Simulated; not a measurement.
# CH4BFSi: atomisation energy from a Python script

How much energy holds CH4BFSi together? The task is an atomisation energy, for CH4BFSi.

All numbers are computed with the Python package of the program. Level of theory: B3LYP/6-31G*.

## (1) The system

Bond lengths: F1–Si2 1.663 Å, Si2–B3 2.013 Å, Si2–C4 1.837 Å, B3–C4 1.563 Å, Si2–H5 1.476 Å, B3–H6 1.212 Å, C4–H7 1.071 Å, C4–H8 1.108 Å. Angles (14 of 15 angles, heavy atoms first): F1–Si2–B3 105.9°, F1–Si2–C4 115.6°, B3–Si2–C4 47.6°, Si2–B3–C4 60.3°, Si2–C4–B3 72.1°, F1–Si2–H5 122.3°, B3–Si2–H5 106.1°, C4–Si2–H5 121.6°, Si2–B3–H6 152.6°, C4–B3–H6 147.1°, Si2–C4–H7 115.2°, Si2–C4–H8 111.4°, B3–C4–H7 117.2°, B3–C4–H8 112.5°.

The script reads ch4bfsi.xyz:

```xyz
8

F    -2.23090   -0.26300    0.34280
Si   -0.90990    0.23440   -0.53610
B     0.58090    0.47370    0.79590
C     0.64150   -0.70130   -0.23280
H    -0.92450    1.46060   -1.35750
H     1.12560    1.05660    1.70780
H     1.37360   -0.63330   -1.01090
H     0.43590   -1.68490    0.23500
```

## (2) The script

Contents of run_tae.py:

```python
# -*- coding: utf-8 -*-
"""Atomisation energy of CH4BFSi at the given geometry."""

from collections import Counter

import dft


def single_point(molecule, charge=0, unpaired=0):
    calc = molecule.calculation().basis(gaussian="6-31G*").functional("b3lyp")
    if charge:
        calc = calc.charge(charge)
    if unpaired:
        calc = calc.spin("collinear", total=unpaired)
    report = calc.run(threads=1, backend="cpu").report
    if report["published_state_doubts"]:
        print("  doubts:", report["published_state_doubts"])
    return report["free_energy_ev"]


def main():
    mol = dft.Crystal.molecule_from_extxyz("ch4bfsi.xyz")

    # unpaired electrons of the ground-state atoms
    unpaired = {"F": 1, "Si": 2, "B": 1, "C": 2, "H": 1}
    counts = Counter(site.symbol for site in mol.cartesian_sites)
    atom_energy = {s: single_point(dft.Crystal.molecule().atom(s, (0, 0, 0)), 0, unpaired[s]) for s in counts}
    whole = single_point(mol, 0, 0)
    for s, e in atom_energy.items():
        print(f"{s:2s} x{counts[s]}  {e:14.5f} eV")
    print(f"CH4BFSi: {whole:.5f} eV")
    split = sum(counts[s] * e for s, e in atom_energy.items()) - whole
    print(f"atomisation energy (no zero-point term): {23.060548 * split:.1f} kcal/mol, {split / sum(counts.values()):.3f} eV an atom")


if __name__ == "__main__":
    main()
```

## (3) The input behind the calls

The engine receives this input (first run):

```yaml
crystal:
  periodic: [false, false, false]
  atoms:
    - { symbol: F, position_ang: [0.0, 0.0, 0.0] }
basis:
  gaussian:
    orbitals: "6-31G*"
hamiltonian:
  xc: b3lyp
magnetization:
  spin_polarized: true
  initial_magnetization: 1.0
```

## (4) Launch

The run is started by

```console
$ python run_tae.py
```

The log of the run:

```text
F  x1     -2713.39783 eV
Si x1     -7874.20605 eV
B  x1      -670.87915 eV
C  x1     -1029.84974 eV
H  x4       -13.61312 eV
CH4BFSi: -12371.36683 eV
atomisation energy (no zero-point term): 659.1 kcal/mol, 3.573 eV an atom
```

It took 2.8 s on 1 thread of Arm Neoverse V2, shared host; peak memory 0.18 GiB.

## (5) Inputs of later runs

The engine's inputs for some of the other runs:

Run 3, against run 1:

```diff
@@ -4 +4 @@
-    - { symbol: F, position_ang: [0.0, 0.0, 0.0] }
+    - { symbol: B, position_ang: [0.0, 0.0, 0.0] }
```

Run 4, against run 1:

```diff
@@ -4 +4 @@
-    - { symbol: F, position_ang: [0.0, 0.0, 0.0] }
+    - { symbol: C, position_ang: [0.0, 0.0, 0.0] }
@@ -12 +12 @@
-  initial_magnetization: 1.0
+  initial_magnetization: 2.0
```

Run 5, against run 1:

```diff
@@ -4 +4 @@
-    - { symbol: F, position_ang: [0.0, 0.0, 0.0] }
+    - { symbol: H, position_ang: [0.0, 0.0, 0.0] }
```

## (6) Run by run

From the records of these 6 runs:

| run | system | unpaired or total moment | energy (eV) | <S²> | SCF cycles | CPU time (s) |
| --- | --- | --- | --- | --- | --- | --- |
| 1 | F | 1 | -2713.3978 | 0.75 | 11 | 0.11 |
| 2 | Si | 2 | -7874.2060 | 2.00 | 22 | 0.27 |
| 3 | B | 1 | -670.8791 | 0.75 | 11 | 0.1 |
| 4 | C | 2 | -1029.8497 | 2.00 | 10 | 0.1 |
| 5 | H | 1 | -13.6131 | 0.75 | 8 | 0.04 |
| 6 | CH4BFSi | not set | -12371.3668 | 0.00 | 19 | 1.8 |

Totals carry meaning only in balanced differences at one level of theory.

## (7) Results

| quantity | value |
| --- | --- |
| atomisation energy, no zero point | 659.1 kcal/mol |
| runs compared | 6 |

**Reading.** Zero-point motion and spin-orbit terms of the atoms are left out, and both would lower it. 659.1 kcal/mol from the electronic energies, without the zero-point term. Caveats:
- The geometry is a force-field or estimated start, not a minimum of this method, and the basis set is short of its limit. All parts are taken at fixed geometry, without zero-point energy.
- b3lyp holds the VWN-RPA fit, as in Gaussian; the form of ORCA and Turbomole is b3lyp5.
